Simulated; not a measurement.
# LiHgCl3: a trial structure relaxed

Where does this trial cell of LiHgCl3 go when cell and atoms are let free?

Method: DFT PBE, scalar-relativistic, plane waves, PAW.

## 1. The starting structure

The structure is cubic, space group Pm-3m (No. 221). Conventional cell: a = 4.922 Å, b = 4.922 Å, c = 4.922 Å, α = 90.00°, β = 90.00°, γ = 90.00°. Li (site symmetry m-3m) is surrounded by 6 Cl at 2.46 Å. Hg (site symmetry m-3m) is surrounded by 12 Cl at 3.48 Å. Around Cl (site symmetry 4/mmm) lie 2 Li at 2.46 Å and 4 Hg at 3.48 Å.

Structure file:

```
Li Hg Cl
1.0
     4.92231    0.00000    0.00000
     0.00000    4.92231    0.00000
     0.00000    0.00000    4.92231
Li Hg Cl
1 1 3
Direct
  0.50000 0.50000 0.50000
  0.00000 0.00000 0.00000
  0.50000 0.50000 0.00000
  0.00000 0.50000 0.50000
  0.50000 0.00000 0.50000
```

A structure generator made this guess: species swapped into a database cell of Lu3InN (Pm-3m, No. 221), with Cl on the Lu sites, Hg on the In sites and Li on the N sites. Its size is a rough estimate.

## 2. A first look at the guess

The input, input.yaml:

```yaml
crystal:
  lattice:
    - [4.92231319, 0.0, 0.0]
    - [0.0, 4.92231319, 0.0]
    - [0.0, 0.0, 4.92231319]
  atoms:
    - { symbol: Li, position: [0.5, 0.5, 0.5] }
    - { symbol: Hg, position: [0.0, 0.0, 0.0] }
    - { symbol: Cl, position: [0.5, 0.5, 0.0] }
    - { symbol: Cl, position: [0.0, 0.5, 0.5] }
    - { symbol: Cl, position: [0.5, 0.0, 0.5] }
basis:
  ecutwfc: 420
kpoints:
  mp_grid: { grid: [4, 4, 4] }
hamiltonian:
  xc: pbe
scf:
  occupations: { method: gaussian, width: 0.1 }
  lower_state_search: "off"
output:
  forces: true
  stress: true
  eigenvalues: true
```

Command:

```
$ dft run input.yaml --threads 1 --pin off --max-ram 2048MiB --backend cpu --events-out ev --progress --plain --runs-dir out
```

The program printed, cut to the lines that bear on the results:

```text
Warning: RAYON_NUM_THREADS=1 ignored (pool sized by the plan → 1); use --threads N
[...]
Pseudopotentials: kind: paw
Pseudopotential: Li, paw, valence charge 3, recommended cutoff 420 eV (normal), Li.paw
Pseudopotential: Hg, paw, valence charge 20, recommended cutoff 420 eV (normal), Hg.paw
Pseudopotential: Cl, paw, valence charge 7, recommended cutoff 420 eV (normal), Cl.paw
Functional definition: PBE
[...]
Crystal: 5 atoms, lattice volume = 119.264 Å³
Basis set: ecut = 420 eV, 2325 PW (Γ), exchange–correlation on 72×72×72 points (8 copies of the dense FFT grid, shifted against one another)
Bands: 27, of which v1, the nominal top of the filled ones, is band 22 counted from 1 (21 counted from 0)
Symmetry: 48 space group operations
Space group: Pm-3m (ITA 221), of the structure as read, at distance tolerance 4.9e-5 Å
k-points: 10 of 64
[...]
SCF iter   1: F=—  HF=-17259.547897 eV  |F-HF|=—  |Δ(HF+E_count)|=         —  Δρ=3.12e-3  dr2=2.63e-2  ethr=1.77e-3  ⟨swp⟩=5.8  Hψ=1067  notcnv=0
[...]
SCF iter   7: F=-17259.542059 eV  HF=-17259.542059 eV  |F-HF|=1.42e-9  |Δ(HF+E_count)|=   1.61e-8  Δρ=1.18e-6  dr2=2.02e-9  ethr=2.27e-10  ⟨swp⟩=4.7  Hψ=890  notcnv=0
[...]
SCF converged after 7 iterations
Free energy (F): -17259.542059 eV
[...]
E sigma→0 (E₀):  -17259.536648 eV
Entropy (-TS):   -0.010822 eV (-2.164 meV/atom)
Fermi energy:    3.071904 eV
[...]
--- Forces (eV/Å), atoms counted from 1 ---
  atom   1  Li     0.00000000    -0.00000000     0.00000000
  atom   2  Hg    -0.00000000     0.00000000    -0.00000000
  atom   3  Cl     0.00000000     0.00000000     0.00000000
  atom   4  Cl     0.00000000    -0.00000000    -0.00000000
  atom   5  Cl     0.00000000     0.00000000     0.00000000
[...]
--- Stress (GPa, compression-positive) ---
       -2.284152       0.000000       0.000000
        0.000000      -2.284152       0.000000
        0.000000       0.000000      -2.284152
  P = ⅓ Tr σ = -2.2842 GPa (-22.842 kbar)
--- Band table (eV; the first three rows and the last of 10) ---
  k-point 0: bands = ["-110.2215", "-58.7037", "-58.7037", "-58.7037", "-40.1674", "-10.4639", "-9.6264", "-9.6264", "-2.0549", "-2.0549", "-2.0358", "-2.0358", "-2.0358", "0.4772", "0.4772", "0.4772", "1.7023", "2.3370", "2.3370", "2.3370", "2.8014", "2.8014", "2.8014", "11.0347", [...]
[...]
```

Run time: 2.4 s. Hardware: 1 thread of Arm Neoverse V1, shared host; peak memory 0.34 GiB.

The probe gives pressure -2.3 GPa, largest force 0.00 eV/Å, gap on this mesh none (metal). The relaxation goes to the converged mesh at once.

## 3. Final relaxation

input.yaml: that of step 2 with these lines changed.

```diff
@@ -14,3 +14,3 @@
 kpoints:
-  mp_grid: { grid: [4, 4, 4] }
+  mp_grid: { grid: [8, 8, 8] }
 hamiltonian:
@@ -19,3 +19,2 @@
   occupations: { method: gaussian, width: 0.1 }
-  lower_state_search: "off"
 output:
@@ -24 +23,6 @@
   eigenvalues: true
+relax:
+  adjacent_minimum: "off"
+  f_tol: 0.01
+  max_steps: 80
+  cell: { stress_tol: 0.05 }
```

Command:

```
$ dft run input.yaml --threads 1 --pin off --max-ram 2048MiB --backend cpu --events-out ev --progress --plain --runs-dir out
```

The program printed:

```text
Warning: RAYON_NUM_THREADS=1 ignored (pool sized by the plan → 1); use --threads N
Engine: dft, aarch64-unknown-linux-gnu
[... 5 set-up lines as earlier in the session ...]
  parameter kappa = 0.804
  parameter beta = 0.06672455060314922
  exchange = pbe_x(kappa = kappa, mu = beta*pi^2/3)
  correlation = pbe_c(beta = beta)
Crystal: 5 atoms, lattice volume = 119.264 Å³
Basis set: ecut = 420 eV, 2325 PW (Γ), exchange–correlation on 72×72×72 points (8 copies of the dense FFT grid, shifted against one another)
Bands: 27, of which v1, the nominal top of the filled ones, is band 22 counted from 1 (21 counted from 0)
[... 2 set-up lines as earlier in the session ...]
k-points: 35 of 512
Non-local potential: Li, projectors of the file, l = 0: 3, l = 1: 2, l = 2: 1
Non-local potential: Hg, projectors of the file, l = 0: 3, l = 1: 2, l = 2: 2, l = 3: 1
Non-local potential: Cl, projectors of the file, l = 0: 2, l = 1: 2, l = 2: 2
PAW form: soft (Blöchl's): semilocal exchange-correlation on the pseudo side does not see the compensation charge
PAW one-centre angular grid: Li, 110 points (default); XC on 64 Gauss nodes
PAW one-centre angular grid: Hg, 590 points (default); XC on 64 Gauss nodes
PAW one-centre angular grid: Cl, 110 points (default); XC on 64 Gauss nodes
Initial density: superposition of atomic densities (neutral atoms: chi_scale 0, normalization atom), corrected by the library's trained network
Initial wavefunctions: pseudopotential atomic-orbital guess
Functional: x = pbe(κ = 0.804, μ = 0.2195149727645171), c = pbe(β = 0.06672455060314922)
SCF iter   1: F=—  HF=-17259.533546 eV  |F-HF|=—  |Δ(HF+E_count)|=         —  Δρ=3.15e-3  dr2=2.83e-2  ethr=1.77e-3  ⟨swp⟩=6.1  Hψ=3807  notcnv=0
preconditioner: auto → Kerker (q_TF=auto, 2.311 Å⁻¹)  [metal: Δε(μ)=0.053 eV  Ē_g=10.327 eV  σ=0.100 eV  W_gap=0.29  n_scr=26 (ndim 8)  ℏωp=19.8 eV  f_vac=0.009  D(μ)=4.69/eV (n_scr^D=32)]
SCF iter   2: F=—  HF=-17259.531772 eV  |F-HF|=—  |Δ(HF+E_count)|=   1.77e-3  Δρ=1.92e-3  dr2=1.11e-2  ethr=6.44e-5  ⟨swp⟩=1.0  Hψ=1225  notcnv=0
SCF iter   3: F=—  HF=-17259.529605 eV  |F-HF|=—  |Δ(HF+E_count)|=   2.17e-3  Δρ=2.83e-4  dr2=3.59e-4  ethr=2.52e-5  ⟨swp⟩=1.0  Hψ=930  notcnv=0
SCF iter   4: F=—  HF=-17259.529559 eV  |F-HF|=—  |Δ(HF+E_count)|=   4.67e-5  Δρ=1.35e-4  dr2=3.62e-5  ethr=8.16e-7  ⟨swp⟩=2.3  Hψ=1371  notcnv=0
SCF iter   5: F=—  HF=-17259.529387 eV  |F-HF|=—  |Δ(HF+E_count)|=   1.72e-4  Δρ=5.31e-5  dr2=7.81e-6  ethr=8.23e-8  ⟨swp⟩=2.0  Hψ=1526  notcnv=0
SCF iter   6: F=—  HF=-17259.529387 eV  |F-HF|=—  |Δ(HF+E_count)|=   4.98e-7  Δρ=1.98e-5  dr2=1.35e-6  ethr=1.77e-8  ⟨swp⟩=2.7  Hψ=1570  notcnv=0
SCF iter   7: F=-17259.529387 eV  HF=-17259.529387 eV  |F-HF|=1.86e-8  |Δ(HF+E_count)|=   2.93e-8  Δρ=4.82e-6  dr2=3.82e-8  ethr=2.27e-10  ⟨swp⟩=5.0  Hψ=4045  notcnv=0
SCF 1 converged in 7 iterations: F = -17259.529387 eV  dr2 = 3.82e-8
relax step   1: F+E_penalty+E_count = -17259.52938652 eV  Δ(F+E_penalty+E_count) = +0.000e0 eV  max|allowed force component| = 1.018e-29 eV/Å  Δτ_max = 0.0000 Å  P = -2.192 GPa  Ω = 119.264 Å³  (7 SCF iters, dr2 threshold 1.00e-7 eV, accepted)
Crystal: 5 atoms, lattice volume = 112.420 Å³
Basis set: ecut = 420 eV, 2205 PW (Γ), exchange–correlation on 72×72×72 points (8 copies of the dense FFT grid, shifted against one another)
Initial density: handed on by an earlier stage of this run
Initial wavefunctions: those handed on with the density
iter 1 solved again at ethr=2.03e-5 eV; its pass at ethr=3.10e-3 eV (dr2=8.93e-3 eV) is discarded
SCF iter   1: F=—  HF=-17259.604595 eV  |F-HF|=—  |Δ(HF+E_count)|=         —  Δρ=2.33e-3  dr2=8.21e-3  ethr=2.03e-5  ⟨swp⟩=1.1  Hψ=4715  notcnv=0
preconditioner: auto → Kerker (q_TF=auto, 2.333 Å⁻¹)  [metal: Δε(μ)=0.032 eV  Ē_g=10.529 eV  σ=0.100 eV  W_gap=0.18  n_scr=26 (ndim 8)  ℏωp=20.4 eV  f_vac=0.005  D(μ)=4.76/eV (n_scr^D=32)]
SCF iter   2: F=—  HF=-17259.602350 eV  |F-HF|=—  |Δ(HF+E_count)|=   2.24e-3  Δρ=1.36e-3  dr2=3.16e-3  ethr=1.86e-5  ⟨swp⟩=2.0  Hψ=1045  notcnv=0
SCF iter   3: F=—  HF=-17259.601278 eV  |F-HF|=—  |Δ(HF+E_count)|=   1.07e-3  Δρ=4.03e-4  dr2=7.05e-4  ethr=7.19e-6  ⟨swp⟩=2.6  Hψ=1558  notcnv=0
SCF iter   4: F=—  HF=-17259.601104 eV  |F-HF|=—  |Δ(HF+E_count)|=   1.74e-4  Δρ=1.58e-4  dr2=1.00e-4  ethr=1.60e-6  ⟨swp⟩=2.0  Hψ=1386  notcnv=0
SCF iter   5: F=—  HF=-17259.600936 eV  |F-HF|=—  |Δ(HF+E_count)|=   1.68e-4  Δρ=3.96e-5  dr2=1.87e-6  ethr=2.27e-7  ⟨swp⟩=2.0  Hψ=1510  notcnv=0
SCF iter   6: F=-17259.600938 eV  HF=-17259.600938 eV  |F-HF|=1.53e-7  |Δ(HF+E_count)|=   1.75e-6  Δρ=1.07e-5  dr2=1.61e-7  ethr=1.14e-9  ⟨swp⟩=5.9  Hψ=4003  notcnv=0
SCF 2 converged in 6 iterations: F = -17259.600938 eV  dr2 = 1.61e-7
relax step   2: F+E_penalty+E_count = -17259.60093772 eV  Δ(F+E_penalty+E_count) = -7.155e-2 eV  max|allowed force component| = 1.499e-30 eV/Å  Δτ_max = 0.0000 Å  P = -1.050 GPa  Ω = 112.420 Å³  energy of the carried Pulay correction = +6.220e-4 eV  (6 SCF iters, dr2 threshold 5.00e-7 eV, accepted)
Crystal: 5 atoms, lattice volume = 106.792 Å³
Basis set: ecut = 420 eV, 2103 PW (Γ), exchange–correlation on 72×72×72 points (8 copies of the dense FFT grid, shifted against one another)
iter 1 solved again at ethr=1.55e-5 eV; its pass at ethr=3.10e-3 eV (dr2=6.82e-3 eV) is discarded
SCF iter   1: F=—  HF=-17259.618593 eV  |F-HF|=—  |Δ(HF+E_count)|=         —  Δρ=2.09e-3  dr2=6.26e-3  ethr=1.55e-5  ⟨swp⟩=1.0  Hψ=4700  notcnv=0
preconditioner: auto → Kerker (q_TF=auto, 2.353 Å⁻¹)  [metal: Δε(μ)=0.045 eV  Ē_g=10.708 eV  σ=0.100 eV  W_gap=0.25  n_scr=26 (ndim 8)  ℏωp=21.0 eV  f_vac=0.002  D(μ)=4.44/eV (n_scr^D=32)]
SCF iter   2: F=—  HF=-17259.616836 eV  |F-HF|=—  |Δ(HF+E_count)|=   1.76e-3  Δρ=1.22e-3  dr2=2.41e-3  ethr=1.42e-5  ⟨swp⟩=2.0  Hψ=1110  notcnv=0
SCF iter   3: F=—  HF=-17259.615987 eV  |F-HF|=—  |Δ(HF+E_count)|=   8.50e-4  Δρ=3.53e-4  dr2=4.83e-4  ethr=5.47e-6  ⟨swp⟩=2.4  Hψ=1542  notcnv=0
SCF iter   4: F=—  HF=-17259.615735 eV  |F-HF|=—  |Δ(HF+E_count)|=   2.52e-4  Δρ=1.44e-4  dr2=7.66e-5  ethr=1.10e-6  ⟨swp⟩=2.0  Hψ=1569  notcnv=0
SCF iter   5: F=—  HF=-17259.615726 eV  |F-HF|=—  |Δ(HF+E_count)|=   8.34e-6  Δρ=3.65e-5  dr2=1.04e-6  ethr=1.74e-7  ⟨swp⟩=2.0  Hψ=1482  notcnv=0
SCF iter   6: F=-17259.615727 eV  HF=-17259.615727 eV  |F-HF|=9.92e-8  |Δ(HF+E_count)|=   9.77e-7  Δρ=8.73e-6  dr2=9.02e-8  ethr=1.14e-9  ⟨swp⟩=5.9  Hψ=4002  notcnv=0
SCF 3 converged in 6 iterations: F = -17259.615727 eV  dr2 = 9.02e-8
relax step   3: F+E_penalty+E_count = -17259.61572731 eV  Δ(F+E_penalty+E_count) = -1.479e-2 eV  max|allowed force component| = 3.616e-30 eV/Å  Δτ_max = 0.0000 Å  P = +0.314 GPa  Ω = 106.792 Å³  energy of the carried Pulay correction = +1.162e-3 eV  (6 SCF iters, dr2 threshold 5.00e-7 eV, accepted)
Crystal: 5 atoms, lattice volume = 107.926 Å³
iter 1 solved again at ethr=1.71e-6 eV; its pass at ethr=3.10e-3 eV (dr2=7.50e-4 eV) is discarded
SCF iter   1: F=—  HF=-17259.616993 eV  |F-HF|=—  |Δ(HF+E_count)|=         —  Δρ=4.34e-4  dr2=2.77e-4  ethr=1.71e-6  ⟨swp⟩=2.3  Hψ=4561  notcnv=0
preconditioner: auto → Kerker (q_TF=auto, 2.349 Å⁻¹)  [metal: Δε(μ)=0.057 eV  Ē_g=10.652 eV  σ=0.100 eV  W_gap=0.31  n_scr=26 (ndim 8)  ℏωp=20.8 eV  f_vac=0.004  D(μ)=4.48/eV (n_scr^D=32)]
SCF iter   2: F=—  HF=-17259.616911 eV  |F-HF|=—  |Δ(HF+E_count)|=   8.17e-5  Δρ=2.59e-4  dr2=1.10e-4  ethr=6.31e-7  ⟨swp⟩=1.1  Hψ=973  notcnv=0
SCF iter   3: F=—  HF=-17259.616725 eV  |F-HF|=—  |Δ(HF+E_count)|=   1.86e-4  Δρ=7.10e-5  dr2=1.98e-5  ethr=2.50e-7  ⟨swp⟩=2.1  Hψ=1354  notcnv=0
SCF iter   4: F=—  HF=-17259.616721 eV  |F-HF|=—  |Δ(HF+E_count)|=   4.22e-6  Δρ=2.75e-5  dr2=2.83e-6  ethr=4.51e-8  ⟨swp⟩=2.0  Hψ=1531  notcnv=0
iter 5 did not close the SCF: its close was put off for the readings that it lacked (scf_convergence_deferred on its scf_iter line)
SCF iter   5: F=-17259.616721 eV  HF=-17259.616720 eV  |F-HF|=3.05e-8  |Δ(HF+E_count)|=   2.12e-7  Δρ=8.21e-6  dr2=6.82e-8  ethr=6.44e-9  ⟨swp⟩=2.1  Hψ=1439  notcnv=0
SCF iter   6: F=-17259.616721 eV  HF=-17259.616721 eV  |F-HF|=5.08e-9  |Δ(HF+E_count)|=   4.14e-8  Δρ=2.06e-6  dr2=4.91e-9  ethr=1.55e-10  ⟨swp⟩=2.0  Hψ=3473  notcnv=0
SCF 4 converged in 6 iterations: F = -17259.616721 eV  dr2 = 4.91e-9
relax step   4: F+E_penalty+E_count = -17259.61672053 eV  Δ(F+E_penalty+E_count) = -9.932e-4 eV  max|allowed force component| = 2.564e-30 eV/Å  Δτ_max = 0.0000 Å  P = +0.002 GPa  Ω = 107.926 Å³  energy of the carried Pulay correction = +1.051e-3 eV  (6 SCF iters, dr2 threshold 2.46e-7 eV, accepted)
Basis set: ecut = 420 eV, 2103 PW (Γ), exchange–correlation on 64×64×64 points (8 copies of the dense FFT grid, shifted against one another)
Initial wavefunctions: pseudopotential atomic-orbital guess (no wavefunctions were taken with the density)
iter 1 solved again at ethr=6.56e-8 eV; its pass at ethr=3.10e-3 eV (dr2=2.89e-5 eV) is discarded
SCF iter   1: F=—  HF=-17259.615788 eV  |F-HF|=—  |Δ(HF+E_count)|=         —  Δρ=1.42e-4  dr2=3.62e-6  ethr=6.56e-8  ⟨swp⟩=3.0  Hψ=6377  notcnv=0
preconditioner: auto → Kerker (q_TF=auto, 2.349 Å⁻¹)  [metal: Δε(μ)=0.054 eV  Ē_g=10.655 eV  σ=0.100 eV  W_gap=0.30  n_scr=26 (ndim 8)  ℏωp=20.8 eV  f_vac=0.003  D(μ)=4.49/eV (n_scr^D=32)]
SCF iter   2: F=—  HF=-17259.615619 eV  |F-HF|=—  |Δ(HF+E_count)|=   1.69e-4  Δρ=7.22e-5  dr2=8.12e-7  ethr=8.23e-9  ⟨swp⟩=2.0  Hψ=1673  notcnv=0
SCF iter   3: F=—  HF=-17259.615620 eV  |F-HF|=—  |Δ(HF+E_count)|=   1.22e-6  Δρ=1.40e-5  dr2=4.37e-8  ethr=1.85e-9  ⟨swp⟩=2.0  Hψ=1483  notcnv=0
SCF iter   4: F=—  HF=-17259.615620 eV  |F-HF|=—  |Δ(HF+E_count)|=   4.28e-8  Δρ=1.74e-6  dr2=4.83e-9  ethr=9.93e-11  ⟨swp⟩=2.0  Hψ=1237  notcnv=0
SCF iter   5: F=—  HF=-17259.615620 eV  |F-HF|=—  |Δ(HF+E_count)|=  6.18e-11  Δρ=5.77e-7  dr2=1.38e-9  ethr=1.10e-11  ⟨swp⟩=1.0  Hψ=945  notcnv=0
SCF iter   6: F=—  HF=-17259.615620 eV  |F-HF|=—  |Δ(HF+E_count)|=  1.86e-10  Δρ=2.13e-7  dr2=8.81e-11  ethr=3.13e-12  ⟨swp⟩=2.1  Hψ=1343  notcnv=0
SCF iter   7: F=-17259.615620 eV  HF=-17259.615620 eV  |F-HF|=3.64e-12  |Δ(HF+E_count)|=  1.09e-11  Δρ=7.83e-8  dr2=1.11e-11  ethr=1.00e-12  ⟨swp⟩=4.1  Hψ=3059  notcnv=0
SCF 5 converged in 7 iterations: F = -17259.615620 eV  dr2 = 1.11e-11
relax step   5: F+E_penalty+E_count = -17259.61562016 eV  Δ(F+E_penalty+E_count) = +1.100e-3 eV  max|allowed force component| = 2.222e-30 eV/Å  Δτ_max = 0.0000 Å  P = +0.002 GPa  Ω = 107.926 Å³  stress off target by 1.55e-3 GPa  SCF on the basis re-selected at this cell (its energy is not comparable with the rows above)  (7 SCF iters)
basis re-selected at this cell: Δ(F+E_penalty+E_count) = +1.100e-3 eV, ΔP = -0.000 GPa vs the last step (what re-selecting the basis moved, of the pressure what is left beyond the Pulay correction that the steps carried, after the strain that the cell walked since its last selection, with what the two solves' SCF thresholds leave and, on support functions, any second-order correction that the steps lacked; it is no measure of the basis error at this ecutwfc). The dense FFT grid was sized anew with the basis: this SCF ran on 32×32×32 points, the steps before it on 36×36×36, so part of this shift can come from that change (see relax.cell in the input reference). This SCF's stress stands 1.55e-3 GPa from its target on what of the cell is left free (relax.cell.stress_tol is 5.00e-2 GPa) and its largest allowed force component is 2.22e-30 eV/Å (relax.f_tol is 1.00e-2 eV/Å): within both
SCF converged after 7 iterations
Free energy (F): -17259.615620 eV
Harris-Foulkes:  -17259.615620 eV  (|F-HF|=3.64e-12)
Internal energy: -17259.593182 eV  (E = F + TS)
E sigma→0 (E₀):  -17259.604401 eV
Entropy (-TS):   -0.022438 eV (-4.488 meV/atom)
Fermi energy:    4.177896 eV
--- Per-component energies (eV) ---
  E_band       = -658.057688
  E_kinetic    = 1104.873667
  E_local      = -4094.423622  (includes V_loc(G=0)·N_el)
  E_nonlocal   = 128.480609
  E_hartree    = 1642.543531
  E_xc         = -548.872732
  E_vxc        = -637.165786  (∫ρ·V_xc dr)
  E_paw        = -11943.883151  (= ΣΔE_a)
  E_vpaw       = -444.910893  (= ΣTr[D̂ρ^β])
  E_aug_tail   = 0.001265  (compensation charges beyond the density's cutoff)
  E_ewald      = -3548.312749
  E_smearing   = -0.022438  (= −TS)
  E_closure    = 0.000000  (closes the sum)
  Σ components = -17259.615620   (vs F -17259.615620, Δ=0.00e0)
--- Forces (eV/Å), atoms counted from 1 ---
  atom   1  Li    -0.00000000    -0.00000000     0.00000000
  atom   2  Hg    -0.00000000    -0.00000000     0.00000000
  atom   3  Cl     0.00000000     0.00000000     0.00000000
  atom   4  Cl     0.00000000    -0.00000000    -0.00000000
  atom   5  Cl    -0.00000000    -0.00000000     0.00000000
  max |Σ_I F_I| component: 1.97e-30 eV/Å
--- Stress (GPa, compression-positive) ---
        0.001552       0.000000       0.000000
        0.000000       0.001552       0.000000
        0.000000       0.000000       0.001552
  P = ⅓ Tr σ = 0.0016 GPa (0.016 kbar)
--- Band table (eV; the first three rows and the last of 35) ---
  k-point 0: bands = ["-109.1314", "-57.6144", "-57.6144", "-57.6144", "-38.9280", "-9.7082", "-8.6269", "-8.6269", "-0.9807", "-0.9807", "-0.9590", "-0.9590", "-0.9590", "1.1626", "1.1626", "1.1626", "2.8080", "3.3308", "3.3308", "3.3308", "3.8891", "3.8891", "3.8891", "12.5924", "12.5924", "12.5924", "12.5977"]
  k-point 1: bands = ["-109.1314", "-57.6144", "-57.6144", "-57.6144", "-38.9280", "-9.6749", "-8.6707", "-8.6238", "-0.9958", "-0.9785", "-0.9785", "-0.9732", "-0.9586", "1.1395", "1.2350", "1.2350", "2.7575", "3.3036", "3.3036", "3.3197", "3.8472", "3.8472", "4.0731", "11.5854", "12.2243", "12.2243", "12.7329"]
  k-point 2: bands = ["-109.1314", "-57.6145", "-57.6144", "-57.6144", "-38.9279", "-9.5800", "-8.7907", "-8.6165", "-1.0321", "-1.0229", "-1.0229", "-0.9574", "-0.9548", "1.0834", "1.4314", "1.4314", "2.6796", "3.1632", "3.1632", "3.2939", "3.8011", "3.8011", "4.5093", "10.4191", "11.7024", "11.7024", "13.1249"]
  k-point 34: bands = ["-109.1314", "-57.6145", "-57.6145", "-57.6145", "-38.9277", "-8.9996", "-8.9996", "-8.9996", "-0.9239", "-0.9239", "-0.9239", "-0.9177", "-0.9177", "0.5989", "1.2981", "1.2981", "1.2981", "2.9023", "3.9370", "3.9370", "4.2291", "4.2291", "4.2291", "12.1263", "12.1263", "12.1263", "12.4452"]
--- Relaxed structure (4 steps of the walk, 4 accepted, 1 SCFs on fresh bases) ---
  F+E_penalty+E_count = -17259.61562016 eV   max|allowed force component| = 2.222e-30 eV/Å   (the final SCF, on the basis selected at the relaxed cell)
  cell:  # Å, volume = 107.9260 Å³
    - [4.761115719292531, -8.34632335599846e-34, -8.345696425678021e-34]
    - [-8.34632335599846e-34, 4.761115719292531, 0.0]
    - [-8.345696425678021e-34, 0.0, 4.761115719292531]
  atoms:
    - { symbol: Li, position: [0.5, 0.5, 0.5] }
    - { symbol: Hg, position: [3.5474713117777183e-34, 6.307113803965885e-36, -1.532455437991934e-35] }
    - { symbol: Cl, position: [0.5, 0.5, 7.499250015698638e-36] }
    - { symbol: Cl, position: [-3.6518087032972155e-35, 0.5, 0.5] }
    - { symbol: Cl, position: [0.5, -2.6593807800004238e-36, 0.5] }
```

Wall time 34 s (1 thread of Arm Neoverse V1, shared host); peak memory 0.42 GiB.

Relaxation path:

| step | E - E(step 1) (eV/cell) | largest force component (eV/Å) | pressure (GPa) | volume (Å³) |
| --- | --- | --- | --- | --- |
| 1 | 0.0000 | 0.0000 | -2.19 | 119.26 |
| 2 | -0.0716 | 0.0000 | -1.05 | 112.42 |
| 3 | -0.0863 | 0.0000 | 0.31 | 106.79 |
| 4 | -0.0873 | 0.0000 | 0.00 | 107.93 |
| 5 | -0.0862 | 0.0000 | 0.00 | 107.93 |

Step 1 is the start. Step 5 repeats the geometry before it on a plane-wave basis chosen anew for that cell, so its energy need not be comparable with the rows above.

|  | before | after | change |
| --- | --- | --- | --- |
| a (Å) | 4.922 | 4.761 | -3.3 % |
| b (Å) | 4.922 | 4.761 | -3.3 % |
| c (Å) | 4.922 | 4.761 | -3.3 % |
| volume (Å³/atom) | 23.85 | 21.59 | -9.5 % |
| shortest distance (Å) | 2.461 | 2.381 | -3.3 % |
| space group (0.01 Å) | Pm-3m | Pm-3m | same |

The run keeps the 48 symmetry operations of the start, so it could not have lowered the symmetry.

(Part 1 of 2 ends here.)
